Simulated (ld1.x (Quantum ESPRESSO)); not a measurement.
# A PAW potential for zinc, from input to tests

Task: generate the file, and judge it by its errors in other configurations, its logarithmic derivatives, its ghosts and its cutoff.

The numbers are computed with ld1.x (Quantum ESPRESSO) 7.5 (PBEsol, scalar-relativistic, spin-unpolarised reference atom).

### Step 1. The atom and the settings

The settings as typed:

* element: zinc (Zn, Z = 30)
* type: PAW
* frozen core: [Ar]
* valence charge: 12
* reference configuration: 3d10 4s2 4p0
* partial waves: 4s (bound): rcut 1.60, rcutus 1.75 bohr; 4s channel at 0.35 Ry: rcut 1.60, rcutus 1.75 bohr; 4p (bound, empty): rcut 1.75, rcutus 2.30 bohr; 4p channel at 0.06 Ry: rcut 1.75, rcutus 2.30 bohr; 3d (bound): rcut 1.15, rcutus 1.25 bohr; 3d channel at 1.35 Ry: rcut 1.15, rcutus 1.25 bohr
* local potential: all-electron potential smoothed inside 1.60 bohr (lloc = -1)
* core correction: Bessel-smoothed model core inside 0.60 bohr
* augmentation charge: PSQ, inside the norm-conserving radii

The nodes and maxima of the atom's own shells, from an earlier all-electron run, set the scale for the radii.

All-electron outer shells of the reference configuration (PBEsol, scalar-relativistic, ld1.x):

```
shell  level (eV)  outermost node (bohr)  outermost maximum (bohr)
   3s     -128.92                   0.28                      0.59
   3p      -83.26                   0.25                      0.59
   3d      -10.17                      –                      0.56
   4s       -6.00                   0.85                      2.09
   4p       -1.07                   0.92                      3.04
```

### Step 2. Generation

Input file Zn.in:

```
 &input
   title='Zn', zed=30., rel=1, dft='PBESOL', iswitch=3,
   config='[Ar] 3d10 4s2 4p0',
   nld=3, rlderiv=2.50, eminld=-3.0, emaxld=5.0, deld=0.02
 /
 &inputp
   pseudotype=3, lpaw=.true., tm=.true., lloc=-1, rcloc=1.60,
   nlcc=.true., new_core_ps=.true., rcore=0.60,
   which_augfun='PSQ', rmatch_augfun_nc=.true.,
   file_pseudopw='Zn.UPF', file_wfcaegen='ae.wfc', file_wfcncgen='nc.wfc', file_beta='beta', file_chi='chi', file_wfcusgen='us.wfc'
 /
6
4S  1  0   2.00   0.00  1.60  1.75  0.0
4S  1  0   0.00   0.35  1.60  1.75  0.0
4P  2  1   0.00   0.00  1.75  2.30  0.0
4P  2  1   0.00   0.06  1.75  2.30  0.0
3D  3  2  10.00   0.00  1.15  1.25  0.0
3D  3  2   0.00   1.35  1.15  1.25  0.0
 &test
   configts(1)='3d10 4s2 4p0'
 /
```

The run is started by

```bash
$ ld1.x < Zn.in > Zn.out
```

The output, Zn.out (without the banner and most projector matrices):

```text
     Program LD1 v.7.5
     --------------------------- All-electron run ----------------------------

     Zn
     scalar relativistic calculation

     atomic number is 30.00
     dft =PBESOL   lsd =0 sic =0 latt =0  beta=0.20 tr2=1.0E-14
     Exchange-correlation= PBESOL
                           (   1   4  10   8   0   0   0)
     mesh =1201 r(mesh) =  99.36527 a.u. xmin = -7.00 dx = 0.01250
     1 Ry =  13.60569312 eV, c = 137.03599908

     n l     nl                  e(Ry)          e(Ha)          e(eV)
     1 0     1S 1( 2.00)      -699.5044      -349.7522     -9517.2419
     2 0     2S 1( 2.00)       -85.0583       -42.5292     -1157.2776
     2 1     2P 1( 6.00)       -73.7533       -36.8766     -1003.4647
     3 0     3S 1( 2.00)        -9.4756        -4.7378      -128.9227
     3 1     3P 1( 6.00)        -6.1192        -3.0596       -83.2557
     3 2     3D 1(10.00)        -0.7474        -0.3737       -10.1684
     4 0     4S 1( 2.00)        -0.4408        -0.2204        -5.9977
     4 1     4P 1( 0.00)        -0.0790        -0.0395        -1.0753

     final scf error:  5.9E-15 reached in  28 iterations

     Etot =   -3589.203378 Ry,   -1794.601689 Ha,  -48833.599715 eV

     Ekin =    3645.971382 Ry,    1822.985691 Ha,   49605.967760 eV
     Encl =   -8652.161112 Ry,   -4326.080556 Ha, -117718.648944 eV
     Eh   =    1557.122957 Ry,     778.561478 Ha,   21185.737103 eV
     Exc  =    -140.136604 Ry,     -70.068302 Ha,   -1906.655635 eV

     normalization and overlap integrals

     s(1S/1S) =  1.000000  <r> =   0.0503  <r2> =    0.0034  r(max) =   0.0329
     s(2S/2S) =  1.000000  <r> =   0.2264  <r2> =    0.0604  r(max) =   0.1894
     s(2P/2P) =  1.000000  <r> =   0.1984  <r2> =    0.0483  r(max) =   0.1513
     s(3S/3S) =  1.000000  <r> =   0.6815  <r2> =    0.5371  r(max) =   0.5908
     s(3P/3P) =  1.000000  <r> =   0.7137  <r2> =    0.6024  r(max) =   0.5908
     s(3D/3D) =  1.000000  <r> =   0.9119  <r2> =    1.1332  r(max) =   0.5620
     s(4S/4S) =  1.000000  <r> =   2.6422  <r2> =    8.2026  r(max) =   2.0882
     s(4P/4P) =  1.000000  <r> =   4.2950  <r2> =   22.8714  r(max) =   3.0383

     ------------------------ End of All-electron run ------------------------

     --------------------- Generating PAW atomic setup --------------------

      Generating local potential from pseudized AE potential:
      Matching radius rcloc =   1.6000

      Local pseudo, rcloc= 1.606 Estimated cut-off energy=     9.60 Ry

      Computing core charge for nlcc:

       r > 0.61 : true rho core
      Core charge pseudized with two Bessel functions
      Integrated core pseudo-charge :   9.26
      Wfc-us  4S rcutus= 1.731  Estimated cut-off energy=    13.98 Ry
      Wfc-us  4S rcutus= 1.731  Estimated cut-off energy=    14.96 Ry
      Wfc-us  4P rcutus= 2.279  Estimated cut-off energy=    13.90 Ry
      Wfc-us  4P rcutus= 2.279  Estimated cut-off energy=    14.08 Ry
      Wfc-us  3D rcutus= 1.251  Estimated cut-off energy=    74.24 Ry
      Wfc-us  3D rcutus= 1.251  Estimated cut-off energy=   116.66 Ry

     Required augmentation: PSQ   radius:    2.300000

     Q pseudized with Bessel functions
     Expected ecutrho=     376.7854 due to l1=  2   l2=  2

     Estimated PAW energy = -240.925341 Ryd

     The PAW screened D coefficients
     0.45876     0.56557     0.00000     0.00000     0.00000     0.00000
     0.56557     0.69682     0.00000     0.00000     0.00000     0.00000
     0.00000     0.00000     0.12847     0.17610     0.00000     0.00000
     0.00000     0.00000     0.17610     0.24141     0.00000     0.00000
     0.00000     0.00000     0.00000     0.00000    -3.41121    -2.13119
     0.00000     0.00000     0.00000     0.00000    -2.13119    -1.65149

     The PAW descreened D coefficients (US)
     0.56914     0.64804     0.00000     0.00000     0.00000     0.00000
     0.64804     0.73773     0.00000     0.00000     0.00000     0.00000
     0.00000     0.00000     0.10825     0.14600     0.00000     0.00000
     0.00000     0.00000     0.14600     0.19686     0.00000     0.00000
     0.00000     0.00000     0.00000     0.00000     2.57904     0.92099
     0.00000     0.00000     0.00000     0.00000     0.92099     0.09678

     ------------------- End of pseudopotential generation -------------------

     [... the all-electron block is printed once more ...]


     Computing logarithmic derivative in   2.50321
     Computing logarithmic derivative in   2.50321
     Computing the partial wave expansion
     R is outside the sphere for l=    0 j= 0.00
     R is outside the sphere for l=    0 j= 0.00
     R is outside the sphere for l=    1 j= 0.00
     R is outside the sphere for l=    1 j= 0.00
     R is outside the sphere for l=    2 j= 0.00
     R is outside the sphere for l=    2 j= 0.00

     ---------------------- Testing the pseudopotential ----------------------

     Zn
     scalar relativistic calculation

     atomic number is 30.00   valence charge is 12.00
     dft = SLA  PW   PSX  PSC   lsd =0 sic =0 latt =0  beta=0.20 tr2=1.0E-14
     mesh =1201 r(mesh) =  99.36527 xmin = -7.00 dx = 0.01250

     n l     nl             e AE (Ry)        e PS (Ry)    De AE-PS (Ry)
     3 2     3D   1(10.00)       -0.74737       -0.74738        0.00001
     1 0     4S   1( 2.00)       -0.44082       -0.44082        0.00000
     2 1     4P   1( 0.00)       -0.07904       -0.07904        0.00000

     eps = 3.9E-16  iter =  6

     Etot =   -3589.203378 Ry,   -1794.601689 Ha,  -48833.599715 eV
     Etotps =  -240.925361 Ry,    -120.462680 Ha,   -3277.956521 eV

     Ekin =     226.613637 Ry,     113.306818 Ha,    3083.235601 eV
     Encl =    -450.374852 Ry,    -225.187426 Ha,   -6127.662023 eV
     Ehrt =     122.972445 Ry,      61.486222 Ha,    1673.125346 eV
     Ecxc =    -140.136590 Ry,     -70.068295 Ha,   -1906.655444 eV
     (Ecc =     -19.787520 Ry,      -9.893760 Ha,    -269.222923 eV)

     ---------------------- End of pseudopotential test ----------------------
```

It took 1.9 s on 1 thread of Neoverse-V1, shared host. (Generation and the later configuration tests together.)

Partial waves on a coarse radial grid (AE all-electron, PS pseudo):

```
r (bohr)   3d AE   3d PS
   0.115  0.1643  0.0080
   0.230  0.5444  0.0596
   0.345  0.8458  0.1770
   0.460  0.9989  0.3502
   0.575  1.0350  0.5412
   0.690  1.0017  0.7015
   0.805  0.9343  0.7944
   0.920  0.8538  0.8096
   1.035  0.7713  0.7647
   1.150  0.6922  0.6923
   1.265  0.6191  0.6191
   1.380  0.5528  0.5528
   1.495  0.4933  0.4933
   1.610  0.4403  0.4403
   1.725  0.3931  0.3931
   1.840  0.3513  0.3513
   1.955  0.3141  0.3141
   2.070  0.2811  0.2811
   2.185  0.2517  0.2517
   2.300  0.2256  0.2256
   2.415  0.2023  0.2023
   2.530  0.1815  0.1815
   2.645  0.1629  0.1629
   2.760  0.1463  0.1463
   2.875  0.1315  0.1315
   2.990  0.1181  0.1181
```

(Continued in part 2 of 2.)
